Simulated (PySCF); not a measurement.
# C2H6O2Sm (Sm(OCH3)2): the cost of one run

Method: B3LYP, Sm lcecp-0-SVP with ECP52, O def2-SVP, C def2-SVP, H def2-SVP; scalar-relativistic core potentials, no spin–orbit coupling; program: PySCF 2.14.0.

5 further runs of the same task are left out: 2 for a known fault of the program, 3 that didn't finish.

### 1 Where the work starts

11 atoms, charge 0, spin multiplicity 1.

Bond lengths: Sm1–O2 2.232 Å, Sm1–O7 2.232 Å, O2–C3 1.380 Å, C3–H4 1.115 Å, C3–H5 1.115 Å, C3–H6 1.115 Å, O7–C8 1.380 Å, C8–H9 1.115 Å, C8–H10 1.115 Å, C8–H11 1.115 Å. Angles: O2–Sm1–O7 180.0°, Sm1–O2–C3 180.0°, O2–C3–H4 113.0°, O2–C3–H5 113.0°, O2–C3–H6 113.0°, H4–C3–H5 105.7°, H4–C3–H6 105.7°, H5–C3–H6 105.7°, Sm1–O7–C8 180.0°, O7–C8–H9 113.0°, O7–C8–H10 113.0°, O7–C8–H11 113.0°, H9–C8–H10 105.7°, H9–C8–H11 105.7°, H10–C8–H11 105.7°.

Geometry (Å):

```xyz
11
charge 0, multiplicity 1
Sm    0.0000    0.0000    0.0000
O     0.0000    0.0000    2.2318
C     0.0000    0.0000    3.6119
H    -0.9970    0.2416    4.0476
H     0.2892   -0.9842    4.0476
H     0.7077    0.7426    4.0476
O     0.0000    0.0000   -2.2318
C     0.0000    0.0000   -3.6119
H    -0.9970   -0.2416   -4.0476
H     0.2893    0.9842   -4.0476
H     0.7077   -0.7426   -4.0476
```

Formal oxidation states: Sm +2. Each metal's 6 4f electrons lie in its core potential, so multiplicities, spins and levels count the valence alone. An earlier session relaxed this geometry at B3LYP, Sm lcecp-0-SVP with ECP52, O def2-SVP, C def2-SVP, H def2-SVP (singlet, point group D3).

Its energy there is -259.023929 Eh.

### 2 Atoms moved at random, σ = 0.15 Å

The input, run.py (the lines that set the calculation):

```python
mol = gto.M(atom='''
Sm     0.29918     0.12029     0.04646
O     -0.18355    -0.15324     2.04076
C      0.00105     0.28185     3.66427
H     -0.99927     0.20060     4.16183
H      0.25185    -0.97565     4.04306
H      0.59353     0.83750     3.82066
O      0.14662    -0.01845    -1.90203
C      0.04620     0.13508    -3.40074
H     -0.88472    -0.30286    -4.11368
H      0.24561     0.84143    -4.04214
H      0.48350    -0.96655    -4.31845''',
    basis={'Sm': 'lcecp-0-SVP', 'O': 'def2-SVP', 'C': 'def2-SVP', 'H': 'def2-SVP'},
    ecp={'Sm': 'lcecp-0-SVP'},
    charge=0, spin=0)
mf = dft.RKS(mol, xc='B3LYP')
mf.grids.atom_grid = (50, 194)  # f atoms: unpruned, at least (60, 302)
mf = mf.density_fit()  # fitting sets: Sm AutoAux, O def2-universal-JKFIT, C def2-universal-JKFIT, H def2-universal-JKFIT
mf.conv_tol = 1e-08; mf.max_cycle = 55
mf.kernel(dm0)  # dm0: the density of the relaxed state
```

Started as:

```console
OMP_NUM_THREADS=2 python run.py
```

**Question.** How long does this run take on 2 threads of Arm Neoverse V2, shared host?

About 6.3 s.
